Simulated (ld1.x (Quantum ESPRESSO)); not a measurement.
# Ir, ultrasoft: a sweep of the scale of all radii, part 2 of 2

Aim: generate and test one potential in full, then change the scale of all radii and see what happens to hardness, ghosts and transferability.

ld1.x (Quantum ESPRESSO) 7.5; first potential LDA (PZ), non-relativistic. Earlier steps stand in the parts before.

## 4. Scattering by logarithmic derivatives

Taken from the files of the generation run. The phase is arctan(r·u′/u) with u = r·R, unwrapped, with energies in Ry. A pole is an energy at which the radial function vanishes at the test radius. The pseudo phase is shifted by a multiple of π to meet the all-electron one at the reference energy. Levels narrower than the energy grid can be missing from the poles. n/a: a narrow level or a reset projector energy made the automatic matching unsafe. The last column is the largest difference on the grid between −1 and +1 Ry.

| channel | radius (bohr) | reference (Ry) | poles AE | poles PS | window around the reference with phases within 0.05 rad (Ry) | largest difference near zero (rad) |
| --- | --- | --- | --- | --- | --- | --- |
| s | 2.75 | -0.39 | 1.85 | -5.90, -2.80, 2.67 | n/a | n/a |
| p | 2.75 | -0.11 | -3.73, 2.98 | -3.83 | not even at the reference energy | 1.743 |
| d | 2.75 | -0.67 | -0.38 | -0.47, 1.31 | not even at the reference energy | 0.610 |

Phases (rad) along the scan:

| E (Ry) | p AE | p PS | s AE | s PS |
| --- | --- | --- | --- | --- |
| -8.00 | 1.436 | 1.437 | 1.432 | 4.573 |
| -7.52 | 1.431 | 1.432 | 1.427 | 4.568 |
| -7.04 | 1.425 | 1.427 | 1.421 | 4.561 |
| -6.56 | 1.419 | 1.421 | 1.412 | 4.552 |
| -6.08 | 1.412 | 1.414 | 1.395 | 4.524 |
| -5.60 | 1.403 | 1.406 | -1.722 | 1.413 |
| -5.12 | 1.393 | 1.395 | -1.743 | 1.396 |
| -4.64 | 1.377 | 1.380 | -1.757 | 1.382 |
| -4.16 | 1.343 | 1.336 | -1.772 | 1.366 |
| -3.68 | -1.652 | -1.702 | -1.789 | 1.344 |
| -3.20 | -1.764 | -1.757 | -1.812 | 1.306 |
| -2.72 | -1.795 | -1.781 | -1.843 | -1.744 |
| -2.24 | -1.827 | -1.804 | -1.887 | -1.852 |
| -1.76 | -1.868 | -1.830 | -1.958 | -1.918 |
| -1.28 | -1.929 | -1.864 | -2.093 | -2.019 |
| -0.80 | -2.030 | -1.909 | -2.426 | -2.224 |
| -0.32 | -2.241 | -1.973 | -3.395 | -2.772 |
| 0.16 | -2.811 | -2.075 | -4.218 | -3.798 |
| 0.64 | -3.833 | -2.254 | -4.492 | -4.308 |
| 1.12 | -4.324 | -2.612 | -4.613 | -4.502 |
| 1.60 | -4.513 | -3.274 | -4.684 | -4.600 |
| 2.08 | -4.610 | -3.902 | -4.735 | -4.661 |
| 2.56 | -4.672 | -4.228 | -4.777 | -4.704 |
| 3.04 | -4.717 | -4.394 | -4.818 | -4.739 |
| 3.52 | -4.755 | -4.490 | -4.864 | -4.770 |
| 4.00 | -4.791 | -4.552 | -4.922 | -4.800 |
| 4.48 | -4.830 | -4.596 | -5.010 | -4.831 |
| 4.96 | -4.876 | -4.630 | -5.176 | -4.868 |

## 5. Cutoff and ghost test in a Bessel basis

A separate test, outside the generator: the pseudo-atom's Hamiltonian at the reference potential is diagonalised in spherical Bessel functions j_l(qr) that vanish at 20 bohr, with q² up to the cutoff.

Even at 400 Ry an occupied level stays 1889 mRy from its reference, so no cutoffs are read; the levels have long settled, so the basis size isn't the cause: the level found isn't the valence state, or the test fails for this file. The ghost test is not conclusive.

## 6. Now with scale of all radii = 1.2

Ir.in

```
 &input
   title='Ir', zed=77., rel=0, dft='PZ', iswitch=3,
   config='[Xe] 4f14 5d7 6s2 6p0',
   nld=3, rlderiv=3.30, eminld=-8.0, emaxld=5.0, deld=0.04
 /
 &inputp
   pseudotype=3, tm=.true., lloc=-1, rcloc=1.78,
   nlcc=.false.,
   file_pseudopw='Ir.UPF', file_wfcaegen='ae.wfc', file_wfcncgen='nc.wfc', file_beta='beta', file_chi='chi', file_wfcusgen='us.wfc'
 /
6
5S  1  0   2.00   0.00  1.78  2.08  0.0
6S  2  0   2.00   0.00  1.78  2.08  0.0
5P  2  1   6.00   0.00  2.72  3.04  0.0
6P  3  1   0.00   0.00  2.72  3.04  0.0
5D  3  2   7.00   0.00  2.46  2.66  0.0
5D  3  2   0.00  -0.20  2.46  2.66  0.0
 &test
   configts(1)='5s2 5p6 5d7 6s2 6p0'
 /
```

The run is started by

```bash
$ ld1.x < Ir.in > Ir.out
```

Output in Ir.out (without the banner and most projector matrices):

```text
     Program LD1 v.7.5
     [... all-electron run as in step 2 ...]


     --------------------- Generating US pseudopotential ---------------------

      Generating local potential from pseudized AE potential:
      Matching radius rcloc =   1.7800

      Local pseudo, rcloc= 1.788 Estimated cut-off energy=     7.90 Ry

      Wfc   5S  rcut= 1.788  Using Troullier-Martins method
      Wfc-us  5S rcutus= 2.078  Estimated cut-off energy=    13.46 Ry

      Wfc   6S  rcut= 1.788  Using Troullier-Martins method
      Wfc-us  6S rcutus= 2.078  Estimated cut-off energy=    27.34 Ry

      Wfc   5P  rcut= 2.735  Using Troullier-Martins method
      Wfc-us  5P rcutus= 3.023  Estimated cut-off energy=    10.20 Ry

      Wfc   6P  rcut= 2.735  Using Troullier-Martins method
      Wfc-us  6P rcutus= 3.023  Estimated cut-off energy=     7.95 Ry

      Wfc   5D  rcut= 2.475  Using Troullier-Martins method
      Wfc-us  5D rcutus= 2.668  Estimated cut-off energy=    16.81 Ry

      Wfc   5D  rcut= 2.475  Using Troullier-Martins method
      Wfc-us  5D rcutus= 2.668  Estimated cut-off energy=    26.17 Ry

     ------------------- End of pseudopotential generation -------------------

     [... all-electron run as in step 2 ...]


     Computing logarithmic derivative in   3.32000

       Warning: n=1, l=0 expected 0 nodes, found 1
       Setting wfc to zero for this iteration
       (This warning will only be printed once per wavefunction)

       Warning: n=2, l=1 expected 0 nodes, found 1
       Setting wfc to zero for this iteration
       (This warning will only be printed once per wavefunction)

       Warning: n=3, l=2 expected 0 nodes, found 1
       Setting wfc to zero for this iteration
       (This warning will only be printed once per wavefunction)

       Warning: n=3, l=1 expected 1 nodes, found 0
       Setting wfc to zero for this iteration
       (This warning will only be printed once per wavefunction)

       Zero norm: self consistency problem; state:  5 (l=  1, j=0.0)
     Computing logarithmic derivative in   3.32000
     Computing the partial wave expansion
     R is outside the sphere for l=    0 j= 0.00
     R is outside the sphere for l=    0 j= 0.00
     R is outside the sphere for l=    1 j= 0.00
     R is outside the sphere for l=    1 j= 0.00
     R is outside the sphere for l=    2 j= 0.00
     R is outside the sphere for l=    2 j= 0.00

     ---------------------- Testing the pseudopotential ----------------------

     Ir

     atomic number is 77.00   valence charge is 17.00
     dft =PZ   lsd =0 sic =0 latt =0  beta=0.20 tr2=1.0E-14
     mesh =1277 r(mesh) = 100.10249 xmin = -7.00 dx = 0.01250

     n l     nl             e AE (Ry)        e PS (Ry)    De AE-PS (Ry)
     1 0     5S   1( 2.00)       -5.81781       -6.01223        0.19442  !
     2 1     5P   1( 6.00)       -3.76613       -3.95181        0.18567  !
     3 2     5D   1( 7.00)       -0.67005       -0.82800        0.15795  !
     2 0     6S   1( 2.00)       -0.39159       -0.31788       -0.07371  !
     3 1     6P   1( 0.00)       -0.11466       -0.11466        0.00000

     eps = 4.9E-15  iter = 39

     Etot =  -33603.303041 Ry,  -16801.651521 Ha, -457196.229096 eV
     Etotps =  -202.539610 Ry,    -101.269805 Ha,   -2755.691775 eV

     Ekin =      17.889464 Ry,       8.944732 Ha,     243.398564 eV
     Encl =    -410.474588 Ry,    -205.237294 Ha,   -5584.791278 eV
     Ehrt =     166.434168 Ry,      83.217084 Ha,    2264.452220 eV
     Ecxc =     -19.449758 Ry,      -9.724879 Ha,    -264.627438 eV
     Epseu=      43.061103 Ry,      21.530552 Ha,     585.876157 eV

     ---------------------- End of pseudopotential test ----------------------
```

Run time: 12 s. Hardware: 1 thread, shared host. This counts the later configuration tests of the new file too.

The new file went through the configuration test as well (its log is not shown).

2 tests gave no usable energy difference (5s2 5p6 5d7 6s0 6p2; 5s2 5p6 5d6 6s2 6p1).

The tests as a table, with energies relative to 5s2 5p6 5d7 6s2 6p0. Spin-polarised rows fill open shells by Hund's rule and count from the unpolarised reference.

```tsv
valence configuration	charge	ΔE all-electron (eV)	error AE − PS (meV)
5s2 5p6 5d7 6s1 6p0	+1	8.551	+1492
5s2 5p6 5d7 6s0 6p0	+2	23.996	+4089
5s2 5p6 5d6 6s0 6p0	+3	55.664	+3479
5s2 5p5 5d7 6s2 6p0	+1	57.515	-3599
5s2 5p6 5d8 6s0 6p0	+1	4.416	+4030
5s2 5p6 5d7 6s2 6p0 (spin-polarised)	0	-1.173	+163
5s2 5p6 5d7 6s1 6p0 (spin-polarised)	+1	6.831	+1533
```

Compared with the first run, the largest error in the tests that it solved is +4089 meV (5s2 5p6 5d7 6s0 6p0) and the overlap operator is not positive definite.

## 7. Results

This closing draws on all 2 parts.

No cutoffs could be read for these potentials. Test errors are all-electron less pseudo. The phase difference is the largest within 1 Ry of zero, over the channels with partial waves.

| scale of all radii | outcome | bound ghosts | largest test error (meV) | phase difference near zero (rad) | lowest overlap eigenvalue (Bessel basis) |
| --- | --- | --- | --- | --- | --- |
| 1 (first) | generated | not determined | +2920 (5 tests unsolved) | 1.743 | 0.032 |
| 1.2 | generated, overlap not positive | not determined | +4089 (2 tests unsolved) | 2.096 | -0.055 |

What this shows: The overlap operator is not positive at 1.2.

The first potential by itself. Already in the reference configuration the 5s level is off by 1407 meV. The worst unpolarised test, 5s2 5p6 5d7 6s0 6p0, is off by 2920 meV on 24.0 eV; by total energies transferability rates as poor. The test run broke off, so later configurations gave nothing; the verdict rests on few tests.
